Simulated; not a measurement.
# HOs2: a trial structure relaxed, part 2 of 3

Aim: relax HOs2 from this start, cadmium chloride type (R-3m, No. 166), and see where it ends.

DFT PBE, scalar-relativistic, plane waves, PAW. Earlier steps stand in the parts before.

### 3 A loose first relaxation

File input.yaml:

```yaml
crystal:
  lattice:
    - [1.4786217191, 0.8536826475, 4.465815842]
    - [-1.4786217191, 0.8536826475, 4.465815842]
    - [0.0, -1.7073652951, 4.465815842]
  atoms:
    - { symbol: H, position: [0.0, 0.0, 0.0] }
    - { symbol: Os, position: [0.75, 0.75, 0.75] }
    - { symbol: Os, position: [0.25, 0.25, 0.25] }
basis:
  ecutwfc: 420
kpoints:
  mp_grid: { grid: [6, 6, 6] }
hamiltonian:
  xc: pbe
scf:
  occupations: { method: gaussian, width: 0.1 }
  lower_state_search: "off"
output:
  forces: true
  stress: true
  eigenvalues: true
relax:
  adjacent_minimum: "off"
  f_tol: 0.04
  max_steps: 70
  cell: { stress_tol: 0.4 }
```

Run with:

```bash
dft run input.yaml --threads 1 --pin off --max-ram 2560MiB --backend cpu --events-out ev --progress --plain --runs-dir out
```

What it wrote:

```text
Warning: RAYON_NUM_THREADS=1 ignored (pool sized by the plan → 1); use --threads N
basis.fft_grid_basis auto: the FFT boxes are laid along the combinations [[1, 0, -1], [0, 1, -1], [0, 0, 1]] of the cell's own vectors, 2.957, 2.957 and 4.781 Å long. The dense box has 20×20×32 points. Along the cell's own vectors, as sized, it would have 32×32×32, 2.56 times as many. Of the 12 symmetry operations that the crystal satisfies within crystal.symmetry.tolerance (time reversal apart; of a slab, those that keep its plane) the dense box along the cell's own vectors carries 12, and the one as laid loses 8 of those. basis.fft_grid_basis: typed keeps the cell's own vectors: state it where this run's energies or levels are differenced outside the engine with another run's, or held beside a run that keeps those vectors.
Engine: dft, x86_64-unknown-linux-gnu
Pseudopotentials: kind: paw
Pseudopotential: H, paw, valence charge 1, recommended cutoff 420 eV (normal), H.paw
Pseudopotential: Os, paw, valence charge 16, recommended cutoff 420 eV (normal), Os.paw
Functional definition: PBE
  parameter kappa = 0.804
  parameter beta = 0.06672455060314922
  exchange = pbe_x(kappa = kappa, mu = beta*pi^2/3)
  correlation = pbe_c(beta = beta)
Crystal: 3 atoms, lattice volume = 33.822 Å³
Basis set: ecut = 420 eV, 645 PW (Γ), FFT grids on a1−a3, a2−a3, a3, exchange–correlation on 40×40×64 points (8 copies of the dense FFT grid, shifted against one another)
Bands: 21, of which v1, the nominal top of the filled ones, is band 17 counted from 1 (16 counted from 0)
Symmetry: 12 space group operations
Space group: R-3m (ITA 166), of the structure as read, at distance tolerance 3.2e-5 Å
k-points: 32 of 216
Non-local potential: H, projectors of the file, l = 0: 2, l = 1: 1
Non-local potential: Os, projectors of the file, l = 0: 3, l = 1: 2, l = 2: 2, l = 3: 1
PAW form: soft (Blöchl's): semilocal exchange-correlation on the pseudo side does not see the compensation charge
PAW one-centre angular grid: H, 110 points (default); XC on 64 Gauss nodes
PAW one-centre angular grid: Os, 590 points (default); XC on 64 Gauss nodes
Initial density: superposition of atomic densities (neutral atoms: chi_scale 0, normalization atom), corrected by the library's trained network
Initial wavefunctions: pseudopotential atomic-orbital guess
Functional: x = pbe(κ = 0.804, μ = 0.2195149727645171), c = pbe(β = 0.06672455060314922)
SCF iter   1: F=—  HF=-22783.405929 eV  |F-HF|=—  |Δ(HF+E_count)|=         —  Δρ=5.58e-3  dr2=9.24e-3  ethr=1.77e-3  ⟨swp⟩=4.4  Hψ=2599  notcnv=0
preconditioner: auto → Kerker (q_TF=auto, 2.717 Å⁻¹)  [metal: Δε(μ)=0.048 eV  Ē_g=6.683 eV  σ=0.100 eV  W_gap=0.27  n_scr=14 (ndim 8)  ℏωp=26.3 eV  f_vac=0.000  D(μ)=3.25/eV (n_scr^D=34)]
SCF iter   2: F=—  HF=-22783.407852 eV  |F-HF|=—  |Δ(HF+E_count)|=   1.92e-3  Δρ=3.23e-3  dr2=3.94e-3  ethr=2.80e-5  ⟨swp⟩=1.2  Hψ=951  notcnv=0
SCF iter   3: F=—  HF=-22783.408056 eV  |F-HF|=—  |Δ(HF+E_count)|=   2.04e-4  Δρ=4.50e-4  dr2=8.71e-5  ethr=1.19e-5  ⟨swp⟩=2.0  Hψ=921  notcnv=0
SCF iter   4: F=—  HF=-22783.408046 eV  |F-HF|=—  |Δ(HF+E_count)|=   1.08e-5  Δρ=1.07e-4  dr2=1.97e-6  ethr=2.64e-7  ⟨swp⟩=2.0  Hψ=923  notcnv=0
SCF iter   5: F=—  HF=-22783.408046 eV  |F-HF|=—  |Δ(HF+E_count)|=   6.70e-7  Δρ=2.05e-5  dr2=1.70e-7  ethr=5.98e-9  ⟨swp⟩=2.7  Hψ=972  notcnv=0
SCF iter   6: F=-22783.408046 eV  HF=-22783.408046 eV  |F-HF|=6.77e-10  |Δ(HF+E_count)|=   2.02e-8  Δρ=4.31e-6  dr2=5.66e-9  ethr=3.03e-10  ⟨swp⟩=4.9  Hψ=2251  notcnv=0
SCF 1 converged in 6 iterations: F = -22783.408046 eV  dr2 = 5.66e-9
relax step   1: F+E_penalty+E_count = -22783.40804621 eV  Δ(F+E_penalty+E_count) = +0.000e0 eV  max|allowed force component| = 9.730e-1 eV/Å  Δτ_max = 0.0000 Å  P = -23.964 GPa  Ω = 33.822 Å³  (6 SCF iters, dr2 threshold 1.00e-7 eV, accepted)
Crystal: 3 atoms, lattice volume = 30.255 Å³
Basis set: ecut = 420 eV, 585 PW (Γ), FFT grids on a1−a3, a2−a3, a3, exchange–correlation on 40×40×64 points (8 copies of the dense FFT grid, shifted against one another)
Initial density: handed on by an earlier stage of this run
Initial wavefunctions: those handed on with the density
iter 1 solved again at ethr=1.78e-4 eV; its pass at ethr=3.10e-3 eV (dr2=5.87e-2 eV) is discarded
SCF iter   1: F=—  HF=-22783.835778 eV  |F-HF|=—  |Δ(HF+E_count)|=         —  Δρ=1.08e-2  dr2=5.85e-2  ethr=1.78e-4  ⟨swp⟩=1.0  Hψ=3592  notcnv=0
preconditioner: auto → Kerker (q_TF=auto, 2.768 Å⁻¹)  [metal: Δε(μ)=0.008 eV  Ē_g=7.660 eV  σ=0.100 eV  W_gap=0.05  n_scr=14 (ndim 8)  ℏωp=27.8 eV  f_vac=0.000  D(μ)=2.63/eV (n_scr^D=28)]
SCF iter   2: F=—  HF=-22783.827558 eV  |F-HF|=—  |Δ(HF+E_count)|=   8.22e-3  Δρ=6.66e-3  dr2=2.46e-2  ethr=1.77e-4  ⟨swp⟩=1.0  Hψ=672  notcnv=0
SCF iter   3: F=—  HF=-22783.821222 eV  |F-HF|=—  |Δ(HF+E_count)|=   6.34e-3  Δρ=7.51e-4  dr2=1.65e-4  ethr=7.44e-5  ⟨swp⟩=2.0  Hψ=953  notcnv=0
SCF iter   4: F=—  HF=-22783.821211 eV  |F-HF|=—  |Δ(HF+E_count)|=   1.09e-5  Δρ=1.55e-4  dr2=5.81e-6  ethr=4.99e-7  ⟨swp⟩=2.0  Hψ=906  notcnv=0
iter 5 did not close the SCF: its close was put off for the readings that it lacked (scf_convergence_deferred on its scf_iter line)
SCF iter   5: F=-22783.821211 eV  HF=-22783.821211 eV  |F-HF|=7.98e-8  |Δ(HF+E_count)|=   6.12e-7  Δρ=3.23e-5  dr2=2.77e-7  ethr=1.76e-8  ⟨swp⟩=2.2  Hψ=912  notcnv=0
SCF iter   6: F=-22783.821211 eV  HF=-22783.821211 eV  |F-HF|=1.16e-9  |Δ(HF+E_count)|=   1.85e-8  Δρ=5.53e-6  dr2=6.58e-9  ethr=8.40e-10  ⟨swp⟩=2.7  Hψ=2285  notcnv=0
SCF 2 converged in 6 iterations: F = -22783.821211 eV  dr2 = 6.58e-9
relax step   2: F+E_penalty+E_count = -22783.82121084 eV  Δ(F+E_penalty+E_count) = -4.132e-1 eV  max|allowed force component| = 1.957e-1 eV/Å  Δτ_max = 0.0561 Å  P = +8.266 GPa  Ω = 30.255 Å³  energy of the carried Pulay correction = +3.114e-3 eV  (6 SCF iters, dr2 threshold 3.00e-7 eV, accepted)
Crystal: 3 atoms, lattice volume = 30.748 Å³
Basis set: ecut = 420 eV, 615 PW (Γ), FFT grids on a1−a3, a2−a3, a3, exchange–correlation on 40×40×64 points (8 copies of the dense FFT grid, shifted against one another)
iter 1 solved again at ethr=2.69e-5 eV; its pass at ethr=3.10e-3 eV (dr2=8.88e-3 eV) is discarded
SCF iter   1: F=—  HF=-22783.891008 eV  |F-HF|=—  |Δ(HF+E_count)|=         —  Δρ=5.20e-3  dr2=9.20e-3  ethr=2.69e-5  ⟨swp⟩=2.2  Hψ=3676  notcnv=0
preconditioner: auto → Kerker (q_TF=auto, 2.761 Å⁻¹)  [metal: Δε(μ)=0.029 eV  Ē_g=7.488 eV  σ=0.100 eV  W_gap=0.16  n_scr=10 (ndim 8)  ℏωp=27.6 eV  f_vac=0.000  D(μ)=2.71/eV (n_scr^D=28)]
SCF iter   2: F=—  HF=-22783.889557 eV  |F-HF|=—  |Δ(HF+E_count)|=   1.45e-3  Δρ=3.25e-3  dr2=4.07e-3  ethr=2.69e-5  ⟨swp⟩=1.0  Hψ=672  notcnv=0
SCF iter   3: F=—  HF=-22783.888409 eV  |F-HF|=—  |Δ(HF+E_count)|=   1.15e-3  Δρ=3.68e-4  dr2=3.01e-5  ethr=1.23e-5  ⟨swp⟩=2.0  Hψ=903  notcnv=0
SCF iter   4: F=—  HF=-22783.888426 eV  |F-HF|=—  |Δ(HF+E_count)|=   1.74e-5  Δρ=7.07e-5  dr2=1.42e-6  ethr=9.12e-8  ⟨swp⟩=2.0  Hψ=909  notcnv=0
iter 5 did not close the SCF: its close was put off for the readings that it lacked (scf_convergence_deferred on its scf_iter line)
SCF iter   5: F=-22783.888426 eV  HF=-22783.888426 eV  |F-HF|=3.66e-8  |Δ(HF+E_count)|=   1.03e-7  Δρ=1.51e-5  dr2=8.10e-8  ethr=4.30e-9  ⟨swp⟩=2.0  Hψ=895  notcnv=0
SCF iter   6: F=-22783.888426 eV  HF=-22783.888426 eV  |F-HF|=2.00e-10  |Δ(HF+E_count)|=   1.34e-8  Δρ=2.59e-6  dr2=1.38e-9  ethr=2.45e-10  ⟨swp⟩=2.0  Hψ=2113  notcnv=0
SCF 3 converged in 6 iterations: F = -22783.888426 eV  dr2 = 1.38e-9
relax step   3: F+E_penalty+E_count = -22783.88842580 eV  Δ(F+E_penalty+E_count) = -6.721e-2 eV  max|allowed force component| = 2.770e-1 eV/Å  Δτ_max = 0.0133 Å  P = +1.958 GPa  Ω = 30.748 Å³  energy of the carried Pulay correction = +2.663e-3 eV  (6 SCF iters, dr2 threshold 3.00e-7 eV, accepted)
Crystal: 3 atoms, lattice volume = 30.925 Å³
iter 1 solved again at ethr=2.62e-6 eV; its pass at ethr=3.10e-3 eV (dr2=8.66e-4 eV) is discarded
SCF iter   1: F=—  HF=-22783.893591 eV  |F-HF|=—  |Δ(HF+E_count)|=         —  Δρ=1.22e-3  dr2=8.76e-4  ethr=2.62e-6  ⟨swp⟩=1.8  Hψ=3329  notcnv=0
preconditioner: auto → Kerker (q_TF=auto, 2.758 Å⁻¹)  [metal: Δε(μ)=0.028 eV  Ē_g=7.434 eV  σ=0.100 eV  W_gap=0.15  n_scr=10 (ndim 8)  ℏωp=27.5 eV  f_vac=0.000  D(μ)=3.04/eV (n_scr^D=36)]
SCF iter   2: F=—  HF=-22783.893466 eV  |F-HF|=—  |Δ(HF+E_count)|=   1.25e-4  Δρ=7.13e-4  dr2=3.51e-4  ethr=2.62e-6  ⟨swp⟩=1.0  Hψ=672  notcnv=0
SCF iter   3: F=—  HF=-22783.893369 eV  |F-HF|=—  |Δ(HF+E_count)|=   9.69e-5  Δρ=1.04e-4  dr2=8.33e-6  ethr=1.06e-6  ⟨swp⟩=2.0  Hψ=926  notcnv=0
SCF iter   4: F=—  HF=-22783.893398 eV  |F-HF|=—  |Δ(HF+E_count)|=   2.87e-5  Δρ=2.84e-5  dr2=2.06e-7  ethr=2.53e-8  ⟨swp⟩=2.0  Hψ=927  notcnv=0
iter 5 did not close the SCF: its close was put off for the readings that it lacked (scf_convergence_deferred on its scf_iter line)
SCF iter   5: F=-22783.893398 eV  HF=-22783.893398 eV  |F-HF|=1.20e-8  |Δ(HF+E_count)|=   3.24e-8  Δρ=5.52e-6  dr2=1.76e-8  ethr=6.25e-10  ⟨swp⟩=2.0  Hψ=933  notcnv=0
SCF iter   6: F=-22783.893398 eV  HF=-22783.893398 eV  |F-HF|=3.86e-10  |Δ(HF+E_count)|=   4.01e-9  Δρ=1.16e-6  dr2=6.68e-10  ethr=5.32e-11  ⟨swp⟩=1.8  Hψ=1840  notcnv=0
SCF 4 converged in 6 iterations: F = -22783.893398 eV  dr2 = 6.68e-10
relax step   4: F+E_penalty+E_count = -22783.89339789 eV  Δ(F+E_penalty+E_count) = -4.972e-3 eV  max|allowed force component| = 1.427e-1 eV/Å  Δτ_max = 0.0057 Å  P = +0.124 GPa  Ω = 30.925 Å³  energy of the carried Pulay correction = +2.503e-3 eV  (6 SCF iters, dr2 threshold 3.00e-7 eV, accepted)
Crystal: 3 atoms, lattice volume = 30.933 Å³
iter 1 solved again at ethr=4.26e-6 eV; its pass at ethr=3.10e-3 eV (dr2=1.41e-3 eV) is discarded
SCF iter   1: F=—  HF=-22783.894656 eV  |F-HF|=—  |Δ(HF+E_count)|=         —  Δρ=1.31e-3  dr2=1.42e-3  ethr=4.26e-6  ⟨swp⟩=1.1  Hψ=2744  notcnv=0
preconditioner: auto → Kerker (q_TF=auto, 2.758 Å⁻¹)  [metal: Δε(μ)=0.009 eV  Ē_g=7.432 eV  σ=0.100 eV  W_gap=0.05  n_scr=10 (ndim 8)  ℏωp=27.5 eV  f_vac=0.000  D(μ)=3.09/eV (n_scr^D=36)]
SCF iter   2: F=—  HF=-22783.894466 eV  |F-HF|=—  |Δ(HF+E_count)|=   1.90e-4  Δρ=7.98e-4  dr2=6.14e-4  ethr=4.26e-6  ⟨swp⟩=1.0  Hψ=672  notcnv=0
SCF iter   3: F=—  HF=-22783.894314 eV  |F-HF|=—  |Δ(HF+E_count)|=   1.52e-4  Δρ=1.30e-4  dr2=3.93e-6  ethr=1.86e-6  ⟨swp⟩=2.0  Hψ=926  notcnv=0
SCF iter   4: F=—  HF=-22783.894334 eV  |F-HF|=—  |Δ(HF+E_count)|=   2.01e-5  Δρ=2.13e-5  dr2=1.36e-7  ethr=1.19e-8  ⟨swp⟩=2.1  Hψ=961  notcnv=0
iter 5 did not close the SCF: its close was put off for the readings that it lacked (scf_convergence_deferred on its scf_iter line)
SCF iter   5: F=-22783.894334 eV  HF=-22783.894334 eV  |F-HF|=6.55e-10  |Δ(HF+E_count)|=   1.49e-8  Δρ=5.05e-6  dr2=5.49e-9  ethr=4.11e-10  ⟨swp⟩=2.0  Hψ=922  notcnv=0
SCF iter   6: F=-22783.894334 eV  HF=-22783.894334 eV  |F-HF|=2.18e-11  |Δ(HF+E_count)|=  2.33e-10  Δρ=8.80e-7  dr2=1.66e-10  ethr=1.66e-11  ⟨swp⟩=1.2  Hψ=1808  notcnv=0
SCF 5 converged in 6 iterations: F = -22783.894334 eV  dr2 = 1.66e-10
relax step   5: F+E_penalty+E_count = -22783.89433375 eV  Δ(F+E_penalty+E_count) = -9.359e-4 eV  max|allowed force component| = 2.793e-2 eV/Å  Δτ_max = 0.0079 Å  P = +0.473 GPa  Ω = 30.933 Å³  energy of the carried Pulay correction = +2.496e-3 eV  (6 SCF iters, dr2 threshold 3.00e-7 eV, accepted)
Crystal: 3 atoms, lattice volume = 30.969 Å³
iter 1 solved again at ethr=6.97e-8 eV; its pass at ethr=3.10e-3 eV (dr2=2.30e-5 eV) is discarded
SCF iter   1: F=—  HF=-22783.894366 eV  |F-HF|=—  |Δ(HF+E_count)|=         —  Δρ=1.79e-4  dr2=2.36e-5  ethr=6.97e-8  ⟨swp⟩=2.6  Hψ=3272  notcnv=0
preconditioner: auto → Kerker (q_TF=auto, 2.757 Å⁻¹)  [metal: Δε(μ)=0.003 eV  Ē_g=7.421 eV  σ=0.100 eV  W_gap=0.02  n_scr=10 (ndim 8)  ℏωp=27.5 eV  f_vac=0.000  D(μ)=3.09/eV (n_scr^D=36)]
SCF iter   2: F=—  HF=-22783.894384 eV  |F-HF|=—  |Δ(HF+E_count)|=   1.83e-5  Δρ=1.09e-4  dr2=9.88e-6  ethr=6.97e-8  ⟨swp⟩=1.0  Hψ=672  notcnv=0
iter 3 did not close the SCF: its close was put off for the readings that it lacked (scf_convergence_deferred on its scf_iter line)
SCF iter   3: F=-22783.894382 eV  HF=-22783.894382 eV  |F-HF|=9.20e-8  |Δ(HF+E_count)|=   2.47e-6  Δρ=1.64e-5  dr2=1.34e-7  ethr=2.99e-8  ⟨swp⟩=2.0  Hψ=923  notcnv=0
iter 4 did not close the SCF: its close was put off for the readings that it lacked (scf_convergence_deferred on its scf_iter line)
SCF iter   4: F=-22783.894382 eV  HF=-22783.894382 eV  |F-HF|=1.41e-9  |Δ(HF+E_count)|=   3.66e-8  Δρ=3.72e-6  dr2=3.44e-9  ethr=4.05e-10  ⟨swp⟩=2.0  Hψ=934  notcnv=0
iter 5 did not close the SCF: its close was put off for the readings that it lacked (scf_convergence_deferred on its scf_iter line)
SCF iter   5: F=-22783.894382 eV  HF=-22783.894382 eV  |F-HF|=2.55e-11  |Δ(HF+E_count)|=  3.64e-10  Δρ=7.21e-7  dr2=1.45e-10  ethr=1.04e-11  ⟨swp⟩=2.0  Hψ=934  notcnv=0
SCF iter   6: F=-22783.894382 eV  HF=-22783.894382 eV  |F-HF|=7.28e-12  |Δ(HF+E_count)|=  1.09e-11  Δρ=1.13e-7  dr2=3.07e-12  ethr=1.00e-12  ⟨swp⟩=1.0  Hψ=1474  notcnv=0
SCF 6 converged in 6 iterations: F = -22783.894382 eV  dr2 = 3.07e-12
relax step   6: F+E_penalty+E_count = -22783.89438182 eV  Δ(F+E_penalty+E_count) = -4.806e-5 eV  max|allowed force component| = 1.894e-4 eV/Å  Δτ_max = 0.0010 Å  P = -0.009 GPa  Ω = 30.969 Å³  energy of the carried Pulay correction = +2.463e-3 eV  (6 SCF iters, dr2 threshold 3.00e-7 eV, accepted)
Basis set: ecut = 420 eV, 615 PW (Γ), FFT grids on a1−a3, a2−a3, a3, exchange–correlation on 40×40×72 points (8 copies of the dense FFT grid, shifted against one another)
Initial wavefunctions: pseudopotential atomic-orbital guess (no wavefunctions were taken with the density)
iter 1 solved again at ethr=2.37e-8 eV; its pass at ethr=3.10e-3 eV (dr2=7.83e-6 eV) is discarded
SCF iter   1: F=—  HF=-22783.891765 eV  |F-HF|=—  |Δ(HF+E_count)|=         —  Δρ=4.63e-4  dr2=6.38e-6  ethr=2.37e-8  ⟨swp⟩=2.9  Hψ=4423  notcnv=0
preconditioner: auto → Kerker (q_TF=auto, 2.757 Å⁻¹)  [metal: Δε(μ)=0.004 eV  Ē_g=7.421 eV  σ=0.100 eV  W_gap=0.02  n_scr=10 (ndim 8)  ℏωp=27.5 eV  f_vac=0.000  D(μ)=3.09/eV (n_scr^D=36)]
SCF iter   2: F=—  HF=-22783.891798 eV  |F-HF|=—  |Δ(HF+E_count)|=   3.33e-5  Δρ=2.42e-4  dr2=1.72e-6  ethr=1.93e-8  ⟨swp⟩=1.0  Hψ=672  notcnv=0
SCF iter   3: F=—  HF=-22783.891808 eV  |F-HF|=—  |Δ(HF+E_count)|=   9.77e-6  Δρ=8.95e-6  dr2=8.69e-9  ethr=5.21e-9  ⟨swp⟩=2.1  Hψ=1005  notcnv=0
iter 4 did not close the SCF: its close was put off for the readings that it lacked (scf_convergence_deferred on its scf_iter line)
SCF iter   4: F=-22783.891808 eV  HF=-22783.891808 eV  |F-HF|=8.37e-11  |Δ(HF+E_count)|=   4.37e-9  Δρ=1.24e-6  dr2=3.03e-10  ethr=2.63e-11  ⟨swp⟩=2.1  Hψ=920  notcnv=0
iter 5 did not close the SCF: its close was put off for the readings that it lacked (scf_convergence_deferred on its scf_iter line)
SCF iter   5: F=-22783.891808 eV  HF=-22783.891808 eV  |F-HF|=1.09e-11  |Δ(HF+E_count)|=  3.27e-11  Δρ=1.68e-7  dr2=6.93e-12  ethr=1.00e-12  ⟨swp⟩=2.5  Hψ=938  notcnv=0
SCF iter   6: F=-22783.891808 eV  HF=-22783.891808 eV  |F-HF|=0.00e0  |Δ(HF+E_count)|=    0.00e0  Δρ=2.32e-8  dr2=1.74e-13  ethr=1.00e-12  ⟨swp⟩=1.1  Hψ=1475  notcnv=0
SCF 7 converged in 6 iterations: F = -22783.891808 eV  dr2 = 1.74e-13
relax step   7: F+E_penalty+E_count = -22783.89180816 eV  Δ(F+E_penalty+E_count) = +2.574e-3 eV  max|allowed force component| = 8.695e-4 eV/Å  Δτ_max = 0.0000 Å  P = +0.016 GPa  Ω = 30.969 Å³  stress off target by 2.48e-2 GPa  SCF on the basis re-selected at this cell (its energy is not comparable with the rows above)  (6 SCF iters)
basis re-selected at this cell: Δ(F+E_penalty+E_count) = +2.574e-3 eV, ΔP = +0.025 GPa vs the last step (what re-selecting the basis moved, of the pressure what is left beyond the Pulay correction that the steps carried, after the strain that the cell walked since its last selection, with what the two solves' SCF thresholds leave and, on support functions, any second-order correction that the steps lacked; it is no measure of the basis error at this ecutwfc). The dense FFT grid was sized anew with the basis: this SCF ran on 20×20×36 points, the steps before it on 20×20×32, so part of this shift can come from that change (see relax.cell in the input reference). This SCF's stress stands 2.48e-2 GPa from its target on what of the cell is left free (relax.cell.stress_tol is 4.00e-1 GPa) and its largest allowed force component is 8.69e-4 eV/Å (relax.f_tol is 4.00e-2 eV/Å): within both
SCF converged after 6 iterations
Free energy (F): -22783.891808 eV
Harris-Foulkes:  -22783.891808 eV  (|F-HF|=0.00e0)
Internal energy: -22783.876365 eV  (E = F + TS)
E sigma→0 (E₀):  -22783.884087 eV
Entropy (-TS):   -0.015443 eV (-5.148 meV/atom)
Fermi energy:    24.027195 eV
--- Per-component energies (eV) ---
  E_band       = -177.158238
  E_kinetic    = 1140.148506
  E_local      = -1724.439230  (includes V_loc(G=0)·N_el)
  E_nonlocal   = -3.138903
  E_hartree    = 705.291268
  E_xc         = -542.962228
  E_vxc        = -580.518606  (∫ρ·V_xc dr)
  E_paw        = -18024.166397  (= ΣΔE_a)
  E_vpaw       = -419.791522  (= ΣTr[D̂ρ^β])
  E_aug_tail   = -0.001022  (compensation charges beyond the density's cutoff)
  E_ewald      = -4334.608359
  E_smearing   = -0.015443  (= −TS)
  E_closure    = 0.000000  (closes the sum)
  Σ components = -22783.891808   (vs F -22783.891808, Δ=0.00e0)
--- Forces (eV/Å), atoms counted from 1 ---
  atom   1  H      0.00000000     0.00000000     0.00000000
  atom   2  Os     0.00000000    -0.00000000     0.00086945
  atom   3  Os     0.00000000     0.00000000    -0.00086945
  max |Σ_I F_I| component: 2.17e-19 eV/Å
--- Stress (GPa, compression-positive) ---
        0.011055       0.000000       0.000000
        0.000000       0.011055      -0.000000
        0.000000      -0.000000       0.024815
  P = ⅓ Tr σ = 0.0156 GPa (0.156 kbar)
--- Band table (eV; the first three rows and the last of 32) ---
  k-point 0: bands = ["-62.5295", "-62.4551", "-22.3874", "-21.6895", "-21.6895", "-21.5672", "-21.5672", "-21.5597", "11.6505", "16.3973", "20.0433", "20.6622", "20.6622", "20.9375", "20.9375", "21.4238", "23.5846", "23.5846", "25.7368", "25.7368", "30.3087"]
  k-point 1: bands = ["-62.5134", "-62.4486", "-22.3164", "-21.8527", "-21.7327", "-21.7258", "-21.6071", "-21.5811", "12.5437", "17.3300", "18.7541", "20.2365", "20.8567", "21.4107", "21.4232", "21.4678", "22.7614", "23.7707", "25.3179", "27.1416", "30.1377"]
  k-point 2: bands = ["-62.4779", "-62.4387", "-22.1936", "-22.1469", "-22.0025", "-21.7971", "-21.6866", "-21.6794", "14.3361", "17.6692", "18.5494", "19.2505", "20.4423", "20.9434", "22.0233", "23.0117", "23.8982", "24.9320", "25.0282", "28.2481", "30.4509"]
  k-point 31: bands = ["-62.5138", "-62.4709", "-22.1402", "-21.8238", "-21.6635", "-21.6635", "-21.5938", "-21.5938", "13.0020", "15.2935", "18.8478", "20.9934", "21.1964", "21.1964", "21.3084", "21.3084", "23.3936", "23.3936", "24.2144", "24.2144", "31.1894"]
--- Relaxed structure (6 steps of the walk, 6 accepted, 1 SCFs on fresh bases) ---
  F+E_penalty+E_count = -22783.89180816 eV   max|allowed force component| = 8.695e-4 eV/Å   (the final SCF, on the basis selected at the relaxed cell)
  cell:  # Å, volume = 30.9694 Å³
    - [1.3932737616474378, 0.804406981324803, 4.6054161264125515]
    - [-1.3932737616474378, 0.804406981324803, 4.6054161264125515]
    - [-2.6805257648668283e-33, -1.608813962701169, 4.605416126403545]
  atoms:
    - { symbol: H, position: [1.0790136657419357e-19, 1.0790136657419377e-19, 1.0790136657103379e-19] }
    - { symbol: Os, position: [0.7561210649649575, 0.7561210649649575, 0.7561210649649575] }
    - { symbol: Os, position: [0.2438789350350424, 0.2438789350350424, 0.2438789350350424] }
```

Run time: 10 s. Hardware: 1 thread of Intel Xeon at 2.70GHz, shared host; peak memory 0.33 GiB.

Step by step:

```
step  energy from step 1 (eV/cell)  largest force component (eV/Å)  pressure (GPa)  volume (Å³)
   1                        0.0000                          0.9730          -23.96        33.82
   2                       -0.4132                          0.1957            8.27        30.26
   3                       -0.4804                          0.2770            1.96        30.75
   4                       -0.4854                          0.1427            0.12        30.93
   5                       -0.4863                          0.0279            0.47        30.93
   6                       -0.4863                          0.0002           -0.01        30.97
   7                       -0.4838                          0.0009            0.02        30.97
```

Step 1 is the start. Step 7 repeats the geometry before it on a plane-wave basis chosen anew for that cell, so its energy need not be comparable with the rows above.

Lengths and angles in the start's conventional setting:

|  | before | after | change |
| --- | --- | --- | --- |
| a (Å) | 2.957 | 2.787 | -5.8 % |
| b (Å) | 2.957 | 2.787 | -5.8 % |
| c (Å) | 13.397 | 13.816 | +3.1 % |
| volume (Å³/atom) | 11.27 | 10.32 | -8.4 % |
| shortest distance (Å) | 2.040 | 2.029 | -0.6 % |
| space group (0.01 Å) | R-3m | R-3m | same |

Forces and stress were held to the start's 12 operations: a distortion of lower symmetry was not tested.

(Continued in part 3 of 3.)
